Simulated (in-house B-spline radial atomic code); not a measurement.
**Ts⁶⁰⁺: ionisation energy by several methods**

Aim: the ionisation energy of Ts⁶⁰⁺ by several methods, each as the difference of two self-consistent energies (Ts⁶⁰⁺ and the next ion, [Kr] 4d10 4f10).

The numbers are computed with in-house B-spline radial atomic code version 1 (scalar-relativistic (X2C), several functionals, spin-polarised; spherical all-electron atom at the radial basis limit), except any that are marked as measured or tabulated.

### Step 1. What is computed

```
element       : tennessine (Z = 117)
charge        : +60
electrons     : 57
configuration : [Kr] 4d10 4f11
nucleus       : Fermi, rms radius 6.129 fm
```

The outer shells:

[Kr] 4d10 4f11
```
[Kr] core
4d [↑↓][↑↓][↑↓][↑↓][↑↓]
4f [↑↓][↑↓][↑↓][↑↓][↑ ][↑ ][↑ ]
```

Where spins are not typed, each open shell is filled with up spins first.

The configuration is taken from the isoelectronic series, and need not be the lowest at this charge.

### Step 2. AM05, a GGA

The run's settings:

```ini
Z = 117
electrons = 57.0
configuration = [Kr] 4d10 4f11
hamiltonian = x2c
method = am05
spin_polarised = True
nucleus = fermi
rms_radius = 6.128898200322215
mass_number = 294
atomic_mass = 294.21084
speed_of_light = 137.035999084
```

Results of the run (chosen fields of its result record, rounded):

```text
status: converged
scf [iteration, energy, orbital gradient]:
  - [1, -50289.2112428, 9.81]
  - [2, -50488.4748239, 2.79]
  - [3, -50504.4171673, 0.994]
  - [4, -50506.5067298, 0.35]
  - [5, -50506.7780897, 0.104]
  - [6, -50506.8055452, 0.00226]
  - [7, -50506.8055539, 1.02e-05]
  - [8, -50506.8055539, 1.53e-07]
energy [hartree]: {"total": -50506.8055539, "kinetic": 77116.8213319, "nuclear": -137991.870944, "coulomb": 11007.3072344, "xc": -639.063176473}
orbitals [hartree, bohr; first row names the columns]:
  - ["name", "occ", "eps", "<r>", "<r^2>", "<1/r>", "r_max"]
  - ["1s up", 1.0, -8028.7756, 0.0078992, 9.7154e-05, 270.53, 0.0034704]
  - ["1s down", 1.0, -8028.7762, 0.0078992, 9.7154e-05, 270.53, 0.0034704]
  - ["2s up", 1.0, -1755.1989, 0.03642, 0.0016522, 68.971, 0.030992]
  - ["2s down", 1.0, -1755.1882, 0.03642, 0.0016521, 68.972, 0.030992]
  - ["2p up", 3.0, -1328.1196, 0.037815, 0.0017847, 35.275, 0.028557]
  - ["2p down", 3.0, -1328.1063, 0.037813, 0.0017846, 35.276, 0.028557]
  - ["3s up", 1.0, -551.18679, 0.097997, 0.011182, 22.636, 0.091579]
  - ["3s down", 1.0, -550.98543, 0.09797, 0.011176, 22.646, 0.091563]
  - ["3p up", 3.0, -437.3151, 0.10782, 0.013639, 13.941, 0.10023]
  - ["3p down", 3.0, -437.07397, 0.10779, 0.01363, 13.947, 0.1002]
  - ["3d up", 5.0, -365.48928, 0.10168, 0.012066, 11.773, 0.084208]
  - ["3d down", 5.0, -365.2863, 0.10163, 0.012054, 11.778, 0.084175]
  - ["4s up", 1.0, -228.98282, 0.20683, 0.048542, 9.4353, 0.20158]
  - ["4s down", 1.0, -228.66354, 0.2069, 0.048574, 9.4284, 0.2016]
  - ["4p up", 3.0, -190.61909, 0.231, 0.060773, 6.5144, 0.22559]
  - ["4p down", 3.0, -190.33799, 0.23111, 0.06083, 6.5092, 0.22564]
  - ["4d up", 5.0, -163.20754, 0.23788, 0.064952, 5.6329, 0.22889]
  - ["4d down", 5.0, -162.93439, 0.23804, 0.065038, 5.6276, 0.22896]
  - ["4f up", 7.0, -141.78915, 0.22057, 0.055277, 5.2347, 0.18856]
  - ["4f down", 4.0, -141.45716, 0.22077, 0.055391, 5.231, 0.18868]
sum_r [bohr^k]: {"-1": 1309.153, "1": 8.781573, "2": 1.959348}
radius_at_0.001 [bohr]: 0.7402
radius_enclosing [bohr]: {"0.5": 0.1365, "0.9": 0.294, "0.99": 0.4136}
slater [hartree]:
  F0(4d up,4d up): 3.772
  F2(4d up,4d up): 1.9038
  F4(4d up,4d up): 1.2937
  F0(4d up,4d down): 3.7707
  F2(4d up,4d down): 1.9034
  F4(4d up,4d down): 1.2934
  F0(4d up,4f up): 3.8842
  F2(4d up,4f up): 1.9195
  F4(4d up,4f up): 1.2429
  G1(4d up,4f up): 1.9219
  G3(4d up,4f up): 1.3402
  G5(4d up,4f up): 0.98878
  F0(4d up,4f down): 3.8827
  F2(4d up,4f down): 1.9189
  F4(4d up,4f down): 1.2426
  F0(4d down,4d down): 3.7693
  F2(4d down,4d down): 1.903
  F4(4d down,4d down): 1.2931
  F0(4d down,4f up): 3.8828
  F2(4d down,4f up): 1.919
  F4(4d down,4f up): 1.2425
  F0(4d down,4f down): 3.8813
  F2(4d down,4f down): 1.9183
  F4(4d down,4f down): 1.2422
  G1(4d down,4f down): 1.9225
  G3(4d down,4f down): 1.3401
  G5(4d down,4f down): 0.98848
  F0(4f up,4f up): 4.0988
  F2(4f up,4f up): 2.1975
  F4(4f up,4f up): 1.4411
  F6(4f up,4f up): 1.0568
  F0(4f up,4f down): 4.0969
  F2(4f up,4f down): 2.1961
  F4(4f up,4f down): 1.4401
  F6(4f up,4f down): 1.056
  F0(4f down,4f down): 4.095
  F2(4f down,4f down): 2.1947
  F4(4f down,4f down): 1.439
  F6(4f down,4f down): 1.0551
ionisation_energy [hartree]: 143.298216
```

Run time: 0.26 s. Hardware: 1 thread, shared host.

The run also solves the next ion with the same method; the record keeps the difference, ionisation_energy. radius_at_0.001 is where the density falls to 0.001 electrons per bohr³.

Radial density 4πr²n(r) and radial functions P(r) = rR(r):

| r (bohr) | 4πr²n | 4d down | 4f down |
| --- | --- | --- | --- |
| 0.000869 | 141.6 | 0.0002 | 0.0000 |
| 0.00125 | 173.8 | 0.0005 | 0.0000 |
| 0.00179 | 203.3 | 0.0013 | 0.0000 |
| 0.00257 | 223.9 | 0.0030 | 0.0000 |
| 0.00369 | 227.1 | 0.0072 | 0.0001 |
| 0.00529 | 208.2 | 0.0173 | 0.0002 |
| 0.00760 | 174.9 | 0.0412 | 0.0007 |
| 0.0109 | 155.1 | 0.0951 | 0.0025 |
| 0.0156 | 180.1 | 0.2096 | 0.0086 |
| 0.0225 | 235.7 | 0.4380 | 0.0285 |
| 0.0322 | 241.9 | 0.8099 | 0.0867 |
| 0.0463 | 193.5 | 1.2736 | 0.2439 |
| 0.0664 | 214.4 | 1.4972 | 0.5972 |
| 0.0953 | 232.7 | 0.9082 | 1.2239 |
| 0.137 | 154.9 | -0.6871 | 1.9693 |
| 0.196 | 165.6 | -2.1527 | 2.2834 |
| 0.282 | 105.4 | -2.0380 | 1.7166 |
| 0.404 | 15.90 | -0.8371 | 0.7136 |
| 0.580 | 0.3577 | -0.1233 | 0.1244 |
| 0.833 | 0.0006168 | -0.0044 | 0.0061 |

On the record's full grid the radial density has clear maxima near r = 0.0031, 0.027, 0.080, 0.20 bohr.

### Step 3. LDA (VWN5)

The settings differ from step 2 so:

```diff
@@ -4,3 +4,3 @@
 hamiltonian = x2c
-method = am05
+method = lda,vwn
 spin_polarised = True
```

From the record:

```text
status: converged
iterations: 8
energy [hartree]: {"total": -50501.9631482, "kinetic": 77089.3034958, "nuclear": -137963.999556, "coulomb": 11006.8836113, "xc": -634.150699739}
orbitals [hartree, bohr; first row names the columns]:
  - ["name", "occ", "eps", "<r>"]
  - ["1s up", 1.0, -8028.1046, 0.007901]
  - ["1s down", 1.0, -8028.1052, 0.007901]
  - ["2s up", 1.0, -1754.9638, 0.036426]
  - ["2s down", 1.0, -1754.9526, 0.036425]
  - ["2p up", 3.0, -1328.2159, 0.037813]
  - ["2p down", 3.0, -1328.202, 0.037812]
  - ["3s up", 1.0, -551.12811, 0.098008]
  - ["3s down", 1.0, -550.9256, 0.097983]
  - ["3p up", 3.0, -437.34498, 0.10782]
  - ["3p down", 3.0, -437.10525, 0.10778]
  - ["3d up", 5.0, -365.51144, 0.10167]
  - ["3d down", 5.0, -365.30862, 0.10163]
  - ["4s up", 1.0, -228.95622, 0.20683]
  - ["4s down", 1.0, -228.63766, 0.2069]
  - ["4p up", 3.0, -190.61587, 0.23101]
  - ["4p down", 3.0, -190.33372, 0.23113]
  - ["4d up", 5.0, -163.207, 0.23792]
  - ["4d down", 5.0, -162.93401, 0.23808]
  - ["4f up", 7.0, -141.79309, 0.22059]
  - ["4f down", 4.0, -141.46475, 0.22079]
sum_r [bohr^k]: {"-1": 1308.804, "1": 8.782339, "2": 1.959887}
ionisation_energy [hartree]: 143.30638
```

Run time: 0.22 s. Hardware: 1 thread, shared host.

### Step 4. PBE, a GGA

The settings differ from step 3 so:

```diff
@@ -4,3 +4,3 @@
 hamiltonian = x2c
-method = lda,vwn
+method = pbe,pbe
 spin_polarised = True
```

From the record:

```text
status: converged
iterations: 8
energy [hartree]: {"total": -50535.8285099, "kinetic": 77224.0939197, "nuclear": -138100.741533, "coulomb": 11009.233469, "xc": -668.41436578}
orbitals [hartree, bohr; first row names the columns]:
  - ["name", "occ", "eps", "<r>"]
  - ["1s up", 1.0, -8036.1954, 0.0078907]
  - ["1s down", 1.0, -8036.196, 0.0078907]
  - ["2s up", 1.0, -1756.7012, 0.03639]
  - ["2s down", 1.0, -1756.6948, 0.03639]
  - ["2p up", 3.0, -1328.4206, 0.037805]
  - ["2p down", 3.0, -1328.4119, 0.037804]
  - ["3s up", 1.0, -551.60535, 0.097929]
  - ["3s down", 1.0, -551.40935, 0.0979]
  - ["3p up", 3.0, -437.41735, 0.10779]
  - ["3p down", 3.0, -437.17748, 0.10775]
  - ["3d up", 5.0, -365.50439, 0.10166]
  - ["3d down", 5.0, -365.30596, 0.10161]
  - ["4s up", 1.0, -229.13829, 0.20675]
  - ["4s down", 1.0, -228.81175, 0.20683]
  - ["4p up", 3.0, -190.69625, 0.23093]
  - ["4p down", 3.0, -190.41211, 0.23105]
  - ["4d up", 5.0, -163.24054, 0.23786]
  - ["4d down", 5.0, -162.96438, 0.23804]
  - ["4f up", 7.0, -141.79606, 0.22061]
  - ["4f down", 4.0, -141.45625, 0.22083]
sum_r [bohr^k]: {"-1": 1310.403, "1": 8.78087, "2": 1.959147}
ionisation_energy [hartree]: 143.296098
```

Wall time 0.24 s (1 thread, shared host).

### Step 5. TPSS, a meta-GGA

The settings differ from step 4 so:

```diff
@@ -4,3 +4,3 @@
 hamiltonian = x2c
-method = pbe,pbe
+method = tpss,tpss
 spin_polarised = True
```

From the record:

```text
status: converged
iterations: 10
energy [hartree]: {"total": -50531.9258918, "kinetic": 77198.9624197, "nuclear": -138075.019919, "coulomb": 11008.5855595, "xc": -664.45395229}
orbitals [hartree, bohr; first row names the columns]:
  - ["name", "occ", "eps", "<r>"]
  - ["1s up", 1.0, -8038.5776, 0.0078906]
  - ["1s down", 1.0, -8038.5782, 0.0078906]
  - ["2s up", 1.0, -1757.0997, 0.036385]
  - ["2s down", 1.0, -1757.0972, 0.036385]
  - ["2p up", 3.0, -1328.6551, 0.037799]
  - ["2p down", 3.0, -1328.6499, 0.037798]
  - ["3s up", 1.0, -551.76668, 0.097918]
  - ["3s down", 1.0, -551.60352, 0.097886]
  - ["3p up", 3.0, -437.52172, 0.10777]
  - ["3p down", 3.0, -437.29842, 0.10772]
  - ["3d up", 5.0, -365.48834, 0.10168]
  - ["3d down", 5.0, -365.29626, 0.10162]
  - ["4s up", 1.0, -229.25354, 0.20683]
  - ["4s down", 1.0, -228.91471, 0.20693]
  - ["4p up", 3.0, -190.82063, 0.23091]
  - ["4p down", 3.0, -190.52984, 0.23104]
  - ["4d up", 5.0, -163.28176, 0.23786]
  - ["4d down", 5.0, -162.99455, 0.23805]
  - ["4f up", 7.0, -141.78495, 0.22063]
  - ["4f down", 4.0, -141.42566, 0.22088]
sum_r [bohr^k]: {"-1": 1310.083, "1": 8.781205, "2": 1.959172}
ionisation_energy [hartree]: 143.261935
```

It took 0.47 s on 1 thread, shared host.

Meta-GGA runs start from a PBE run whose iterations are not counted.

### Step 6. The ladder

| method | rung | total energy (hartree) | ΔSCF (eV) | −ε highest (eV) |
| --- | --- | --- | --- | --- |
| LDA (VWN5) | LDA | -50501.9631 | 3899.57 | 3849.45 (4f down) |
| AM05 | GGA | -50506.8056 | 3899.34 | 3849.25 (4f down) |
| PBE | GGA | -50535.8285 | 3899.29 | 3849.22 (4f down) |
| TPSS | meta-GGA | -50531.9259 | 3898.36 | 3848.39 (4f down) |

For the ionisation energy the methods span 1.21 eV, from TPSS (3898.36 eV) to LDA (VWN5) (3899.57 eV), which is 0.031 % of the mean. No tabulated value is at hand. Relativistic terms that a run leaves out are large in so heavy an atom.

Members of this set that are not shown: 3 used exact exchange with fractional occupations of an open shell, which is unsound here.

What each method cost (CPU seconds, one thread, shared host; runs marked * also made radial tables):

| method | CPU time |
| --- | --- |
| LDA (VWN5) | 0.22 s |
| PBE | 0.24 s |
| AM05* | 0.26 s |
| TPSS | 0.47 s |
